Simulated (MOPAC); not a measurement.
# SrO (SMILES [O][Sr]): PM6-D3H4X

Aim: the vertical ionisation energy of SrO at PM6-D3H4X, from 2 runs. 

Program for the calculation: MOPAC 23.2.5.

### 1 The molecule

SrO has 2 atoms, charge 0, and is taken as a singlet. As SMILES, `[O][Sr]`. The shape was relaxed beforehand at PM6-D3H4X.

Bond lengths: O1–Sr2 1.920 Å.

### 2 Vibrational wavenumbers at PM6-D3H4X

Input file mol.mop:

```
PM6-D3H4X FORCE THERMO(200,600,200) AUX(PRECISION=6) T=10M THREADS=1
OSr frequencies

O      0.002468 +1    -0.004031 +1     0.031626 +1
Sr     0.003113 +1     0.005916 +1     1.951352 +1
```

On the command line:

```console
$ mopac mol.mop
```

mol.out:

```text
MOPAC v23.2.5
PM6-D3H4X CALCULATION RESULTS
[...]
           Empirical Formula: O Sr  =     2 atoms
      MOLECULAR POINT GROUP   :   C*v
[...]
 DIPOLE           X         Y         Z       TOTAL
 POINT-CHG.     7.624     0.000     0.000     7.624
 HYBRID         2.123     0.000     0.000     2.123
 SUM            9.747     0.000     0.000     9.747
          GRADIENT NORM =   0.02340
[...]
          ZERO POINT ENERGY       1.158 KCAL/MOL
[...]
 FREQUENCY           810.19         O 1 -- Sr2        +100.0% (100.0%)    100.0%
[...]
   TEMP. (K)   PARTITION FUNCTION   H.O.F.    ENTHALPY  HEAT CAPACITY ENTROPY
                                   KCAL/MOL   CAL/MOLE    CAL/K/MOL  CAL/K/MOL
 298.00  VIB.     0.1020D+01                    47.2910     0.6334     0.1989
         ROT.     0.6126D+03                   592.1869     1.9872    14.7405
         INT.     0.6251D+03                   639.4779     2.6206    14.9394
         TRA.     0.1020D+28                  1480.4672     4.9680    39.8218
         TOT.                       -1.956    2119.9451     7.5887    54.7611
 200.00  VIB.     0.1003D+01                     6.8369     0.1998     0.0400
         ROT.     0.4111D+03                   397.4409     1.9872    13.9481
[...]
           FORCE CONSTANT IN CARTESIAN COORDINATES (Millidynes/A)
    ATOM   CHEMICAL       X               Y               Z
   NUMBER   SYMBOL  FORCE CONSTANT  FORCE CONSTANT  FORCE CONSTANT
      1       O        5.232243        0.000698        0.000698
      2      Sr        5.232243        0.000698        0.000698
[...]
 * JOB ENDED NORMALLY *
[...]
```

Wall time 0.06 s (1 thread of Arm Neoverse N1, shared host).

### 3 The doublet cation: a single-point energy at PM6-D3H4X

Input file input.mop:

```
1SCF CHARGE=1 DISP DOUBLET PM6-D3H4X THREADS=1 AUX(PRECISION=6)
energy of OSr

O 0.002468 1 -0.004031 1 0.031626 1
Sr 0.003113 1 0.005916 1 1.951352 1
```

On the command line:

```console
$ mopac input.mop
```

input.out:

```text
MOPAC v23.2.5
PM6-D3H4X CALCULATION RESULTS
[...]
           Empirical Formula: O Sr  =     2 atoms
      MOLECULAR POINT GROUP   :   C*v
[...]
     SCF FIELD WAS ACHIEVED
[...]
                              SUM =        160.40268 KCAL/MOL = FINAL HEAT OF FORMATION
          TOTAL ENERGY            =       -300.70144 EV
          ELECTRONIC ENERGY       =       -366.48806 EV
          CORE-CORE REPULSION     =         65.78663 EV
          COSMO AREA              =        151.31 SQUARE ANGSTROMS
          COSMO VOLUME            =        172.18 CUBIC ANGSTROMS
          IONIZATION POTENTIAL    =         14.091125 EV
          ALPHA SOMO LUMO (EV)    =        -16.231 -5.402
          BETA  SOMO LUMO (EV)    =        -14.091 -6.562
          NO. OF ALPHA ELECTRONS  =          4
          NO. OF BETA  ELECTRONS  =          3
          MOLECULAR WEIGHT        =        103.6194         POINT GROUP:  C*v
[...]
                             CARTESIAN COORDINATES
   1    O        0.002468000    -0.004031000     0.031626000
   2   Sr        0.003113000     0.005916000     1.951352000
           Empirical Formula: O Sr  =     2 atoms
      MOLECULAR POINT GROUP   :   C*v
[...]
              NET ATOMIC CHARGES AND DIPOLE CONTRIBUTIONS
  ATOM NO.   TYPE          CHARGE      No. of ELECS.   s-Pop       p-Pop
    1          O          -0.290992        6.2910     1.88715     4.40384
    2         Sr           1.290992        0.7090     0.23465     0.47436
 DIPOLE           X         Y         Z       TOTAL
 POINT-CHG.     0.001     0.021     4.107     4.107
 HYBRID         0.001     0.010     1.910     1.910
 SUM            0.002     0.031     6.017     6.017
[...]
                    (S**2)  =    0.772966
[...]
 * JOB ENDED NORMALLY *
[...]
```

Wall time 0.04 s (1 thread of Arm Neoverse N1, shared host).

### 4 What came out

Level: PM6-D3H4X.

| quantity | value |
| --- | --- |
| run 2, PM6-D3H4X: heat of formation | -2.0 kcal/mol |
| run 2, PM6-D3H4X: harmonic wavenumber | 810 cm⁻¹ |
| run 2, PM6-D3H4X: zero-point energy | 4.8 kJ/mol |
| doublet cation: total energy | -11.05057 Eh |
| doublet cation: HOMO energy (over α and β) | -14.09 eV |
| doublet cation: LUMO energy (over α and β) | -6.56 eV |
| doublet cation: heat of formation | 160.4 kcal/mol |
| doublet cation: ⟨S²⟩ | 0.773 |
| vertical ionisation energy (to the doublet cation) | 7.041 eV |

In words: The vertical ionisation energy comes to 7.04 eV (679 kJ/mol). The one mode (run 2, PM6-D3H4X) is real, so the shape is a minimum at this level.
